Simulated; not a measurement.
# Hf4S8Cl: the cost of one run

Program: an electronic-structure code. Level of theory: DFT PBE+D3(BJ), scalar-relativistic, plane waves, PAW. These are calculated values, not measurements.

3 further runs of the same task are left out: 1 that didn't finish, 2 set aside as unsound or not needed.

## (1) The starting structure

It takes space group P3m1 (No. 156, trigonal). The conventional cell has a = 7.026 Å, b = 7.026 Å, c = 20.140 Å, α = 90.00°, β = 90.00°, γ = 120.00°. Hf (site symmetry m) has 6 S at 2.56 Å in its first shell of neighbours. Hf (site symmetry 3m) is surrounded by 6 S at 2.56 Å. S (site symmetry 3m) has 1 Cl at 2.20 Å and 3 Hf at 2.56 Å in its first shell of neighbours. S (site symmetry m) has 3 Hf at 2.56 Å in its first shell of neighbours. S (site symmetry 3m) is surrounded by 3 Hf at 2.56 Å. Cl (site symmetry 3m) is surrounded by 1 S at 2.20 Å.

Coordinates:

```
CELL_PARAMETERS angstrom
7.02579 0.00000 0.00000
-3.51289 6.08451 0.00000
0.00000 0.00000 20.14000
ATOMIC_POSITIONS crystal
Hf 0.00000 0.00000 0.27656
Hf 0.00000 0.50000 0.27656
Hf 0.50000 0.00000 0.27656
Hf 0.50000 0.50000 0.27656
S 0.16667 0.33333 0.35452
S 0.16667 0.83333 0.35452
S 0.66667 0.33333 0.35452
S 0.66667 0.83333 0.35452
S 0.16667 0.33333 0.19861
S 0.16667 0.83333 0.19861
S 0.66667 0.33333 0.19861
S 0.66667 0.83333 0.19861
Cl 0.16667 0.33333 0.46375
```

This is the geometry at the first point of the grid.

## (4) The grid

Atoms count from 1 in the order of the input.

Cl is moved over the surface cell at a fixed height above a rigid substrate; the origin of the map has the adsorbate above S5; the height is held at 2.20 Å.

First coordinate, position of Cl13 along the first surface vector, from above S5: 6 values from 0.000 to 0.833, periodic. Second coordinate, position of Cl13 along the second surface vector, from above S5: 6 values from 0.000 to 0.833, periodic.

Nothing else is relaxed. Points are written as (first, second).

The two vectors of the plane (Å): (3.513, 0.000, 0.000); (-1.756, 3.042, 0.000).

(The set-up runs are not shown.)

## (5) Grid point (0/6, 0/6) of the map's two axes

input.yaml reads:

```yaml
crystal:
  lattice:
    - [7.0257866973, 0.0, 0.0]
    - [-3.5128933486, 6.0845097614, 0.0]
    - [0.0, 0.0, 20.1400029538]
  atoms:
    - { symbol: Hf, position: [0.0, 0.0, 0.2765640844] }
    - { symbol: Hf, position: [0.0, 0.5, 0.2765640844] }
    - { symbol: Hf, position: [0.5, 0.0, 0.2765640844] }
    - { symbol: Hf, position: [0.5, 0.5, 0.2765640844] }
    - { symbol: S, position: [0.1666666667, 0.3333333333, 0.3545184661] }
    - { symbol: S, position: [0.1666666667, 0.8333333333, 0.3545184661] }
    - { symbol: S, position: [0.6666666667, 0.3333333333, 0.3545184661] }
    - { symbol: S, position: [0.6666666667, 0.8333333333, 0.3545184661] }
    - { symbol: S, position: [0.1666666667, 0.3333333333, 0.1986097027] }
    - { symbol: S, position: [0.1666666667, 0.8333333333, 0.1986097027] }
    - { symbol: S, position: [0.6666666667, 0.3333333333, 0.1986097027] }
    - { symbol: S, position: [0.6666666667, 0.8333333333, 0.1986097027] }
    - { symbol: Cl, position: [0.1666666667, 0.3333333333, 0.4637538026], spin: 1.0 }
basis:
  ecutwfc: 420
kpoints:
  mp_grid: { grid: [6, 6, 1] }
hamiltonian:
  xc: pbe
  pseudopotentials: { kind: paw, paw: { folder: soft_1 } }
  dispersion: d3bj
scf:
  occupations: { method: gaussian, width: 0.05 }
output:
  forces: true
  eigenvalues: true
  populations: true
magnetization:
  spin_polarized: true
efield:
  axis: 3
  dipole_correction: true
  ramp_width: 0.04
```

On the command line:

```
dft run input.yaml --threads 2 --pin off --max-ram 6144MiB --backend cpu --events-out ev --progress --plain --runs-dir out
```

What time and memory should one allow on 2 threads of Intel Xeon 6975P-C (Granite Rapids), shared host?

About 53 s, with a peak of 1.8 GiB.
